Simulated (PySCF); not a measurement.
**C₃H₇AlFN: core binding energies at several levels of theory**

How much do the core binding energies of C₃H₇AlFN (`CC#[N+][AlH2-][CH2]F`) depend on the level of theory, and what does each level cost?

Programs: PySCF 2.14.0, with density-fitted response routines of our own. Each step states its level of theory. These are calculated values for one molecule in the gas phase, unless marked as measured. Atoms count from 0, in the outputs and in this text.

**1. The starting structure**

13 atoms, charge 0, multiplicity 1; geometry from: GFN2-xTB. The atoms were then displaced at random by about 0.01 Å, so the start is not that level's minimum.

Bonds of the start (Å): C0–C1 1.45, C1–N2 1.16, N2–Al3 1.95, Al3–C4 2.02, C4–F5 1.48, C0–H6 1.08, C0–H7 1.06, C0–H8 1.12, Al3–H9 1.57, Al3–H10 1.55, C4–H11 1.11, C4–H12 1.12.

**2. Geometry optimisation at PBE0-D3(BJ)/def2-SVP**

The job: settings as JSON, then the geometry in Å.

```
{"job": {"xc": "PBE0", "basis": "def2-SVP", "d3": "d3bj", "grid": 1, "shake": 0.01, "kind": "geom"}, "charge": 0, "multiplicity": 1}
C      2.883560    -0.046560    -0.122730
C      1.517400    -0.015060    -0.611990
N      0.428690     0.008140    -1.019860
Al    -1.425840    -0.597220    -0.906290
C     -2.130830     0.820880     0.344830
F     -3.159880    -0.175740    -0.017720
H      3.559400    -0.244570    -0.943280
H      2.973260    -0.780580     0.638460
H      3.104150     0.957840     0.318310
H     -1.129180    -1.979880    -0.233510
H     -1.883670    -0.534410    -2.383500
H     -2.114220     0.785360     1.455580
H     -2.617020     1.784900     0.050410
```

On the command line:

```
OMP_NUM_THREADS=1 python probes_run.py task.json out
```

This one command runs all jobs of the session in turn.

Standard output:

```text
step   0  E = -514.80758162  max force = 0.044083
step   1  E = -514.81628658  max force = 0.011819
step   2  E = -514.81897574  max force = 0.008254
step   3  E = -514.82159662  max force = 0.009290
step   4  E = -514.82255696  max force = 0.011543
step   5  E = -514.82415531  max force = 0.012828
step   6  E = -514.82363199  max force = 0.018805
step   7  E = -514.82597375  max force = 0.008651
step   8  E = -514.82757882  max force = 0.006586
step   9  E = -514.82886668  max force = 0.007733
step  10  E = -514.82931605  max force = 0.004554
step  11  E = -514.82958639  max force = 0.001999
step  12  E = -514.82965941  max force = 0.001864
step  13  E = -514.82972967  max force = 0.000723
step  14  E = -514.82973880  max force = 0.000532
step  15  E = -514.82974206  max force = 0.000508
step  16  E = -514.82974267  max force = 0.000563
step  17  E = -514.82974118  max force = 0.000772
step  18  E = -514.82974788  max force = 0.000565
step  19  E = -514.82975384  max force = 0.000329
optimisation converged
```

Run time: 100 s. Hardware: 1 thread of Arm Neoverse V1, shared host; peak memory 0.51 GiB.

Along the way: (the energy doesn't fall at every step)

| step | energy from step 0 (eV) | largest force component (eV/Å) |
| --- | --- | --- |
| 0 | 0.0000 | 2.2668 |
| 1 | -0.2369 | 0.6078 |
| 2 | -0.3100 | 0.4244 |
| 3 | -0.3814 | 0.4777 |
| 4 | -0.4075 | 0.5936 |
| 5 | -0.4510 | 0.6596 |
| 6 | -0.4368 | 0.9670 |
| 7 | -0.5005 | 0.4449 |
| 8 | -0.5442 | 0.3387 |
| 9 | -0.5792 | 0.3976 |
| 10 | -0.5914 | 0.2342 |
| 11 | -0.5988 | 0.1028 |
| 12 | -0.6008 | 0.0959 |
| 13 | -0.6027 | 0.0372 |
| 14 | -0.6029 | 0.0274 |
| 15 | -0.6030 | 0.0261 |
| 16 | -0.6030 | 0.0290 |
| 17 | -0.6030 | 0.0397 |
| 18 | -0.6032 | 0.0291 |
| 19 | -0.6033 | 0.0169 |

Close pairs (by a distance rule), those that changed most:

```
   bond  before (Å)  after (Å)  change (Å)
 Al3–F5       1.994      2.767      +0.773
 N2–Al3       1.954      2.038      +0.084
  C4–F5       1.478      1.399      -0.078
Al3–H10       1.548      1.602      +0.054
  C0–H7       1.061      1.100      +0.038
 Al3–H9       1.566      1.602      +0.036
  C0–H8       1.119      1.099      -0.019
  C0–H6       1.081      1.100      +0.018
```

The final coordinates are the input of the step that follows.

| at the end point | value |
| --- | --- |
| point group (found at 0.08 Å tolerance) | C1 |
| rotational constants (GHz, main isotopes) | 8.158, 0.947, 0.869 |
| dipole moment (D) | 10.16 |

**3. X-ray photoelectron lines: SCAN, X2C**

The job: settings as JSON, then the geometry in Å.

```
{"job": {"kind": "xps"}, "charge": 0, "multiplicity": 1}
C      2.968251     0.115840    -0.123280
C      1.566067    -0.153498    -0.346743
N      0.451118    -0.376283    -0.531228
Al    -1.514131    -0.813753    -0.848907
C     -2.364132     0.691843     0.164571
F     -3.750740     0.548185     0.043420
H      3.434183     0.456318    -1.059235
H      3.470153    -0.801121     0.218053
H      3.081769     0.895802     0.643288
H     -1.570071    -2.264371    -0.170737
H     -1.554215    -0.711828    -2.447332
H     -2.118490     0.700115     1.244697
H     -2.093785     1.695659    -0.217766
```

Level: delta-SCF UKS SCAN, pcX-2 on the ionised atom, pcseg-1 elsewhere, spin-free X2C.

Standard output:

```text
ground state, core basis on atom 0 (C), 154 functions
  cycle   1  E = -515.83493948  |g| = 5.65e-01
  cycle   2  E = -515.62417346  |g| = 1.14e+00
  cycle   3  E = -515.89477571  |g| = 2.62e-01
  cycle   4  E = -515.90896006  |g| = 1.03e-01
  cycle   5  E = -515.91109476  |g| = 2.91e-02
  cycle   6  E = -515.91126346  |g| = 7.67e-03
  cycle   7  E = -515.91127444  |g| = 2.35e-03
  cycle   8  E = -515.91127777  |g| = 7.37e-04
  cycle   9  E = -515.91127643  |g| = 1.31e-04
  E(ground) = -515.94762643 Eh
hole in C 1s of atom 0
  cycle   1  E = -504.56409637  |g| = 1.50e+00
  cycle   2  E = -487.15632529  |g| = 4.49e+00
  cycle   3  E = -504.63795205  |g| = 9.85e-01
  cycle   4  E = -504.85922153  |g| = 7.85e-01
  cycle   5  E = -504.15718076  |g| = 1.06e+00
  cycle   6  E = -505.10826563  |g| = 1.17e-01
  cycle   7  E = -505.11137636  |g| = 8.98e-02
  cycle   8  E = -505.11727388  |g| = 3.20e-02
  cycle   9  E = -505.11780435  |g| = 8.33e-03
  cycle  10  E = -505.11785999  |g| = 4.16e-03
  cycle  11  E = -505.11787992  |g| = 2.83e-03
  cycle  12  E = -505.11789543  |g| = 1.74e-03
  cycle  13  E = -505.11790499  |g| = 8.76e-04
  cycle  14  E = -505.11790710  |g| = 4.27e-04
  E(ion) = -505.15380720 Eh   <S^2> = 0.7755   hole on atom = 1.000   binding energy = 293.715 eV
ground state, core basis on atom 1 (C), 154 functions
  cycle   1  E = -515.91604777  |g| = 5.99e-02
  cycle   2  E = -515.91579230  |g| = 4.09e-02
  cycle   3  E = -515.91545342  |g| = 5.63e-02
  cycle   4  E = -515.91613782  |g| = 1.04e-02
  cycle   5  E = -515.91616536  |g| = 4.02e-04
  cycle   6  E = -515.91616576  |g| = 1.48e-04
  E(ground) = -515.95419675 Eh
hole in C 1s of atom 1
  cycle   1  E = -504.54943390  |g| = 1.50e+00
  cycle   2  E = -494.63882987  |g| = 3.56e+00
  cycle   3  E = -504.45665384  |g| = 1.17e+00
  cycle   4  E = -504.80876107  |g| = 8.27e-01
  cycle   5  E = -504.52865164  |g| = 9.29e-01
  cycle   6  E = -505.09131243  |g| = 2.56e-01
  cycle   7  E = -504.69657350  |g| = 7.71e-01
  cycle   8  E = -505.00401414  |g| = 4.10e-01
  cycle   9  E = -505.10324184  |g| = 1.96e-01
  cycle  10  E = -505.12662464  |g| = 1.02e-01
  cycle  11  E = -505.13420836  |g| = 3.14e-02
  cycle  12  E = -505.13494298  |g| = 1.75e-02
  cycle  13  E = -505.13502012  |g| = 1.20e-02
  cycle  14  E = -505.13513778  |g| = 4.60e-03
  cycle  15  E = -505.13514882  |g| = 3.87e-03
  cycle  16  E = -505.13516238  |g| = 7.29e-04
  cycle  17  E = -505.13516299  |g| = 6.67e-04
  cycle  18  E = -505.13516416  |g| = 2.51e-04
  E(ion) = -505.17175526 Eh   <S^2> = 1.0878   hole on atom = 1.000   binding energy = 293.405 eV
ground state, core basis on atom 2 (N), 154 functions
  cycle   1  E = -515.92764499  |g| = 7.33e-02
  cycle   2  E = -515.92738696  |g| = 3.98e-02
  cycle   3  E = -515.92658311  |g| = 7.25e-02
  cycle   4  E = -515.92771103  |g| = 7.30e-03
  cycle   5  E = -515.92772475  |g| = 1.01e-03
  cycle   6  E = -515.92772620  |g| = 3.37e-04
  E(ground) = -515.96192614 Eh
hole in N 1s of atom 2
  cycle   1  E = -500.26335940  |g| = 1.85e+00
  cycle   2  E = -493.95515940  |g| = 3.24e+00
  cycle   3  E = -499.92666843  |g| = 1.49e+00
  cycle   4  E = -500.88469276  |g| = 4.38e-01
  cycle   5  E = -499.72365268  |g| = 1.18e+00
  cycle   6  E = -500.92944626  |g| = 3.02e-01
  cycle   7  E = -500.24391823  |g| = 9.60e-01
  cycle   8  E = -500.30020997  |g| = 9.18e-01
  cycle   9  E = -500.58901621  |g| = 7.14e-01
  cycle  10  E = -500.81039168  |g| = 4.43e-01
  cycle  11  E = -500.93821607  |g| = 2.27e-01
  cycle  12  E = -500.97936497  |g| = 7.73e-02
  cycle  13  E = -500.98392794  |g| = 1.69e-02
  cycle  14  E = -500.98364181  |g| = 2.76e-02
  cycle  15  E = -500.98377480  |g| = 2.50e-02
  cycle  16  E = -500.98404593  |g| = 1.75e-02
  cycle  17  E = -500.98431261  |g| = 2.21e-03
  cycle  18  E = -500.98431766  |g| = 6.68e-04
  cycle  19  E = -500.98431695  |g| = 8.06e-04
  cycle  20  E = -500.98431858  |g| = 2.12e-04
  E(ion) = -501.01812004 Eh   <S^2> = 1.0087   hole on atom = 1.000   binding energy = 406.642 eV
ground state, core basis on atom 3 (Al), 165 functions
  cycle   1  E = -515.98166238  |g| = 2.41e-01
  cycle   2  E = -515.98174303  |g| = 4.25e-02
  cycle   3  E = -515.98151833  |g| = 4.51e-02
  cycle   4  E = -515.98168747  |g| = 3.15e-02
  cycle   5  E = -515.98190921  |g| = 2.40e-03
  cycle   6  E = -515.98191208  |g| = 4.40e-04
  E(ground) = -515.98178138 Eh
hole in Al 1s of atom 3
  cycle   1  E = -457.44610816  |g| = 3.97e+00
  cycle   2  E = -457.83219874  |g| = 1.89e+00
  cycle   3  E = -458.12904072  |g| = 8.15e-01
  cycle   4  E = -458.26726222  |g| = 6.33e-01
  cycle   5  E = -458.44326778  |g| = 1.26e-01
  cycle   6  E = -458.45022451  |g| = 4.57e-02
  cycle   7  E = -458.45081269  |g| = 2.06e-02
  cycle   8  E = -458.45097383  |g| = 5.76e-03
  cycle   9  E = -458.45099059  |g| = 1.37e-03
  cycle  10  E = -458.45099214  |g| = 4.23e-04
  E(ion) = -458.45544252 Eh   <S^2> = 0.7521   hole on atom = 1.000   binding energy = 1565.371 eV
hole in Al 2p of atom 3
  cycle   1  E = -512.78211362  |g| = 1.08e+00
  cycle   2  E = -512.79313254  |g| = 8.84e-01
  cycle   3  E = -512.95690561  |g| = 4.82e-01
  cycle   4  E = -513.05203088  |g| = 1.51e-01
  cycle   5  E = -513.06094075  |g| = 5.82e-02
  cycle   6  E = -513.06209936  |g| = 2.30e-02
  cycle   7  E = -513.06227809  |g| = 6.91e-03
  cycle   8  E = -513.06229646  |g| = 2.44e-03
  cycle   9  E = -513.06230035  |g| = 3.70e-04
  E(ion) = -513.06953431 Eh   <S^2> = 0.7511   hole on atom = 1.003   binding energy = 79.246 eV
  2p3/2 = 78.843 eV   2p1/2 = 79.367 eV
ground state, core basis on atom 4 (C), 154 functions
  cycle   1  E = -515.91524981  |g| = 5.81e-02
  cycle   2  E = -515.91523233  |g| = 2.16e-02
  cycle   3  E = -515.91509725  |g| = 3.35e-02
  cycle   4  E = -515.91531228  |g| = 1.04e-02
  cycle   5  E = -515.91533345  |g| = 1.77e-03
  cycle   6  E = -515.91533535  |g| = 4.03e-04
  E(ground) = -515.95112084 Eh
hole in C 1s of atom 4
  cycle   1  E = -504.66007128  |g| = 1.50e+00
  cycle   2  E = -502.03880083  |g| = 2.36e+00
  cycle   3  E = -504.90356445  |g| = 8.63e-01
  cycle   4  E = -505.13640258  |g| = 4.80e-01
  cycle   5  E = -505.21709196  |g| = 1.39e-01
  cycle   6  E = -505.21772461  |g| = 1.19e-01
  cycle   7  E = -505.22397258  |g| = 1.78e-02
  cycle   8  E = -505.22413927  |g| = 3.48e-03
  cycle   9  E = -505.22414972  |g| = 1.66e-03
  cycle  10  E = -505.22415391  |g| = 6.20e-04
  cycle  11  E = -505.22415325  |g| = 3.31e-04
  E(ion) = -505.26047381 Eh   <S^2> = 0.7723   hole on atom = 1.000   binding energy = 290.907 eV
ground state, core basis on atom 5 (F), 154 functions
  cycle   1  E = -515.95792716  |g| = 1.14e-01
  cycle   2  E = -515.95780878  |g| = 3.63e-02
  cycle   3  E = -515.95754793  |g| = 5.51e-02
  cycle   4  E = -515.95798062  |g| = 9.13e-03
  cycle   5  E = -515.95799678  |g| = 1.08e-03
  cycle   6  E = -515.95799804  |g| = 1.98e-04
  E(ground) = -515.99637970 Eh
hole in F 1s of atom 5
  cycle   1  E = -489.66074631  |g| = 2.58e+00
  cycle   2  E = -488.17234893  |g| = 2.47e+00
  cycle   3  E = -489.93943741  |g| = 9.55e-01
  cycle   4  E = -490.51631620  |g| = 3.18e-01
  cycle   5  E = -490.54958826  |g| = 9.93e-02
  cycle   6  E = -490.55331133  |g| = 2.21e-02
  cycle   7  E = -490.55335239  |g| = 2.03e-02
  cycle   8  E = -490.55353319  |g| = 4.63e-03
  cycle   9  E = -490.55354410  |g| = 8.78e-04
  cycle  10  E = -490.55354495  |g| = 3.53e-04
  E(ion) = -490.59772712 Eh   <S^2> = 0.7574   hole on atom = 1.000   binding energy = 691.133 eV
```

It took 43 s on 1 thread of Arm Neoverse V1, shared host; peak memory 0.54 GiB.

Binding energies by hole, beside the orbital energy of the ground state; the difference holds orbital relaxation and, for a density functional, its self-interaction error:

```
       hole  stands for                       environment  ΔSCF (eV; 2p as the shell's mean)  −ε (eV)   ⟨S²⟩
  C1s on C0          C0      methyl carbon α to a nitrile                             293.71    276.4  0.775
  C1s on C1          C1             nitrilium-type carbon                  293.41 (doubtful)    276.9  1.088
  N1s on N2          N2  donor nitrogen of a Lewis adduct                  406.64 (doubtful)    388.1  1.009
Al1s on Al3         Al3     aluminium bonded to C, N, 2 H                            1565.37   1516.8  0.752
Al2p on Al3         Al3     aluminium bonded to C, N, 2 H                              79.02     69.3  0.751
  C1s on C4          C4        sp3 CH2 bonded to Al and F                             290.91    273.9  0.772
  F1s on F5          F5         fluorine on an sp3 carbon                             691.13    665.2  0.757
```

Doubtful: the ion did not converge, its hole moved, or its ⟨S²⟩ is well above 0.75.

With the spin-orbit splitting: Al3 2p3/2 78.84, 2p1/2 79.37 eV. The table gives each 2p level as the mean over the whole 2p shell (two parts 2p3/2, one part 2p1/2), which differs a little from the single hole in the log.

**4. Core holes by ΔSCF: B3LYP, X2C**

The job, as its differences from that of step 3:

```diff
@@ -1,2 +1,2 @@
-{"job": {"kind": "xps"}, "charge": 0, "multiplicity": 1}
+{"job": {"kind": "xps", "xc": "B3LYP"}, "charge": 0, "multiplicity": 1}
 C      2.968251     0.115840    -0.123280
```

Level: delta-SCF UKS B3LYP, pcX-2 on the ionised atom, pcseg-1 elsewhere, spin-free X2C.

Standard output:

```text
ground state, core basis on atom 0 (C), 154 functions
  cycle   1  E = -516.00154777  |g| = 5.53e-01
  cycle   2  E = -515.84705225  |g| = 1.06e+00
  cycle   3  E = -516.06508317  |g| = 2.05e-01
  cycle   4  E = -516.07291068  |g| = 7.53e-02
  cycle   5  E = -516.07402422  |g| = 1.56e-02
  cycle   6  E = -516.07406914  |g| = 4.49e-03
  cycle   7  E = -516.07407340  |g| = 6.49e-04
  cycle   8  E = -516.07407308  |g| = 1.92e-04
  E(ground) = -516.07454451 Eh
hole in C 1s of atom 0
  cycle   1  E = -504.73071306  |g| = 1.51e+00
  cycle   2  E = -493.65905329  |g| = 3.80e+00
  cycle   3  E = -504.84114162  |g| = 9.05e-01
  cycle   4  E = -505.10672544  |g| = 6.36e-01
  cycle   5  E = -505.06249784  |g| = 5.69e-01
  cycle   6  E = -505.27003657  |g| = 8.24e-02
  cycle   7  E = -505.27400724  |g| = 3.31e-02
  cycle   8  E = -505.27439113  |g| = 1.64e-02
  cycle   9  E = -505.27452022  |g| = 2.70e-03
  cycle  10  E = -505.27452485  |g| = 1.44e-03
  cycle  11  E = -505.27452472  |g| = 3.85e-04
  E(ion) = -505.27490703 Eh   <S^2> = 0.7590   hole on atom = 1.000   binding energy = 293.873 eV
ground state, core basis on atom 1 (C), 154 functions
  cycle   1  E = -516.07947283  |g| = 4.58e-02
  cycle   2  E = -516.07929069  |g| = 3.60e-02
  cycle   3  E = -516.07930631  |g| = 3.52e-02
  cycle   4  E = -516.07955893  |g| = 6.57e-03
  cycle   5  E = -516.07957004  |g| = 4.10e-04
  E(ground) = -516.07984734 Eh
hole in C 1s of atom 1
  cycle   1  E = -504.71261262  |g| = 1.51e+00
  cycle   2  E = -500.47040229  |g| = 2.71e+00
  cycle   3  E = -504.80603751  |g| = 9.01e-01
  cycle   4  E = -505.04581010  |g| = 7.27e-01
  cycle   5  E = -505.04460882  |g| = 5.99e-01
  cycle   6  E = -505.27367010  |g| = 9.96e-02
  cycle   7  E = -505.27394781  |g| = 9.15e-02
  cycle   8  E = -505.27942471  |g| = 3.58e-02
  cycle   9  E = -505.28031960  |g| = 1.60e-02
  cycle  10  E = -505.28070076  |g| = 6.99e-03
  cycle  11  E = -505.28083442  |g| = 8.48e-03
  cycle  12  E = -505.28089285  |g| = 4.86e-03
  cycle  13  E = -505.28091275  |g| = 1.38e-03
  cycle  14  E = -505.28091487  |g| = 6.16e-04
  cycle  15  E = -505.28091475  |g| = 1.78e-04
  E(ion) = -505.28110890 Eh   <S^2> = 0.9995   hole on atom = 1.000   binding energy = 293.849 eV
ground state, core basis on atom 2 (N), 154 functions
  cycle   1  E = -516.08831486  |g| = 6.14e-02
  cycle   2  E = -516.08696893  |g| = 8.73e-02
  cycle   3  E = -516.08831366  |g| = 3.47e-02
  cycle   4  E = -516.08856262  |g| = 1.39e-03
  cycle   5  E = -516.08856386  |g| = 2.54e-04
  E(ground) = -516.08852583 Eh
hole in N 1s of atom 2
  cycle   1  E = -500.43143409  |g| = 1.86e+00
  cycle   2  E = -494.79012814  |g| = 3.12e+00
  cycle   3  E = -500.28147857  |g| = 1.33e+00
  cycle   4  E = -501.05177884  |g| = 4.20e-01
  cycle   5  E = -501.02716947  |g| = 4.01e-01
  cycle   6  E = -501.12150314  |g| = 1.50e-01
  cycle   7  E = -501.13071577  |g| = 9.05e-02
  cycle   8  E = -501.13675287  |g| = 1.46e-02
  cycle   9  E = -501.13688429  |g| = 4.18e-03
  cycle  10  E = -501.13692071  |g| = 2.00e-03
  cycle  11  E = -501.13694748  |g| = 2.77e-03
  cycle  12  E = -501.13697704  |g| = 3.10e-03
  cycle  13  E = -501.13699855  |g| = 3.02e-03
  cycle  14  E = -501.13709134  |g| = 5.45e-03
  cycle  15  E = -501.13709756  |g| = 5.89e-03
  cycle  16  E = -501.13694823  |g| = 6.46e-03
  cycle  17  E = -501.13708863  |g| = 3.40e-03
  cycle  18  E = -501.13712886  |g| = 7.08e-04
  cycle  19  E = -501.13712717  |g| = 1.11e-03
  cycle  20  E = -501.13712949  |g| = 4.22e-04
  E(ion) = -501.13683340 Eh   <S^2> = 0.8683   hole on atom = 1.000   binding energy = 406.856 eV
ground state, core basis on atom 3 (Al), 165 functions
  cycle   1  E = -516.11789981  |g| = 1.41e-01
  cycle   2  E = -516.11727922  |g| = 7.29e-02
  cycle   3  E = -516.11604019  |g| = 1.02e-01
  cycle   4  E = -516.11823460  |g| = 1.35e-02
  cycle   5  E = -516.11826773  |g| = 1.44e-03
  cycle   6  E = -516.11826879  |g| = 2.79e-04
  E(ground) = -516.11877956 Eh
hole in Al 1s of atom 3
  cycle   1  E = -457.61083736  |g| = 4.02e+00
  cycle   2  E = -458.09894546  |g| = 1.83e+00
  cycle   3  E = -458.46240503  |g| = 6.08e-01
  cycle   4  E = -458.50239838  |g| = 5.45e-01
  cycle   5  E = -458.62729833  |g| = 8.19e-02
  cycle   6  E = -458.63039500  |g| = 2.16e-02
  cycle   7  E = -458.63055020  |g| = 7.27e-03
  cycle   8  E = -458.63056951  |g| = 2.13e-03
  cycle   9  E = -458.63057226  |g| = 3.24e-04
  E(ion) = -458.63108425 Eh   <S^2> = 0.7517   hole on atom = 1.000   binding energy = 1564.320 eV
hole in Al 2p of atom 3
  cycle   1  E = -512.92717330  |g| = 1.08e+00
  cycle   2  E = -512.99963801  |g| = 8.07e-01
  cycle   3  E = -513.14950538  |g| = 3.57e-01
  cycle   4  E = -513.19932257  |g| = 1.15e-01
  cycle   5  E = -513.20445773  |g| = 3.39e-02
  cycle   6  E = -513.20490438  |g| = 9.08e-03
  cycle   7  E = -513.20493519  |g| = 1.90e-03
  cycle   8  E = -513.20493701  |g| = 5.63e-04
  cycle   9  E = -513.20493691  |g| = 1.49e-04
  E(ion) = -513.20544518 Eh   <S^2> = 0.7511   hole on atom = 1.003   binding energy = 79.276 eV
  2p3/2 = 79.012 eV   2p1/2 = 79.456 eV
ground state, core basis on atom 4 (C), 154 functions
  cycle   1  E = -516.07744198  |g| = 4.71e-02
  cycle   2  E = -516.07732937  |g| = 3.67e-02
  cycle   3  E = -516.07748568  |g| = 2.38e-02
  cycle   4  E = -516.07757415  |g| = 9.87e-03
  cycle   5  E = -516.07759646  |g| = 1.54e-03
  cycle   6  E = -516.07759549  |g| = 2.34e-04
  E(ground) = -516.07823319 Eh
hole in C 1s of atom 4
  cycle   1  E = -504.82584768  |g| = 1.50e+00
  cycle   2  E = -502.29134656  |g| = 2.35e+00
  cycle   3  E = -505.13425330  |g| = 7.64e-01
  cycle   4  E = -505.32008095  |g| = 4.09e-01
  cycle   5  E = -505.37937620  |g| = 1.13e-01
  cycle   6  E = -505.38048176  |g| = 9.39e-02
  cycle   7  E = -505.38422946  |g| = 7.95e-03
  cycle   8  E = -505.38426150  |g| = 1.71e-03
  cycle   9  E = -505.38426452  |g| = 6.43e-04
  cycle  10  E = -505.38426600  |g| = 1.98e-04
  E(ion) = -505.38491297 Eh   <S^2> = 0.7614   hole on atom = 1.000   binding energy = 290.980 eV
ground state, core basis on atom 5 (F), 154 functions
  cycle   1  E = -516.12646775  |g| = 8.13e-02
  cycle   2  E = -516.12631231  |g| = 4.20e-02
  cycle   3  E = -516.12634869  |g| = 3.98e-02
  cycle   4  E = -516.12658769  |g| = 3.45e-03
  cycle   5  E = -516.12659114  |g| = 1.26e-03
  cycle   6  E = -516.12659039  |g| = 3.12e-04
  E(ground) = -516.12726337 Eh
hole in F 1s of atom 5
  cycle   1  E = -489.84023552  |g| = 2.60e+00
  cycle   2  E = -489.87193883  |g| = 2.11e+00
  cycle   3  E = -490.72546443  |g| = 2.54e-01
  cycle   4  E = -490.73898788  |g| = 4.75e-02
  cycle   5  E = -490.73905453  |g| = 4.59e-02
  cycle   6  E = -490.73993855  |g| = 7.98e-03
  cycle   7  E = -490.73996898  |g| = 1.77e-03
  cycle   8  E = -490.73996995  |g| = 3.48e-04
  E(ion) = -490.74070304 Eh   <S^2> = 0.7549   hole on atom = 1.000   binding energy = 690.803 eV
```

Wall time 55 s (1 thread of Arm Neoverse V1, shared host); peak memory 0.63 GiB.

The holes in one table. −ε is the ground-state orbital energy:

| hole | stands for | environment | ΔSCF (eV; 2p as the shell's mean) | −ε (eV) | ⟨S²⟩ |
| --- | --- | --- | --- | --- | --- |
| C1s on C0 | C0 | methyl carbon α to a nitrile | 293.87 | 279.8 | 0.759 |
| C1s on C1 | C1 | nitrilium-type carbon | 293.85 (doubtful) | 280.4 | 1.000 |
| N1s on N2 | N2 | donor nitrogen of a Lewis adduct | 406.86 (doubtful) | 391.9 | 0.868 |
| Al1s on Al3 | Al3 | aluminium bonded to C, N, 2 H | 1564.32 | 1525.9 | 0.752 |
| Al2p on Al3 | Al3 | aluminium bonded to C, N, 2 H | 79.16 | 71.5 | 0.751 |
| C1s on C4 | C4 | sp3 CH2 bonded to Al and F | 290.98 | 277.3 | 0.761 |
| F1s on F5 | F5 | fluorine on an sp3 carbon | 690.80 | 670.6 | 0.755 |

Doubtful: the ion did not converge, its hole moved, or its ⟨S²⟩ is well above 0.75.

With the spin-orbit splitting: Al3 2p3/2 79.01, 2p1/2 79.46 eV. The table gives each 2p level as the mean over the whole 2p shell (two parts 2p3/2, one part 2p1/2), which differs a little from the single hole in the log.

[end of part 1 of 4]
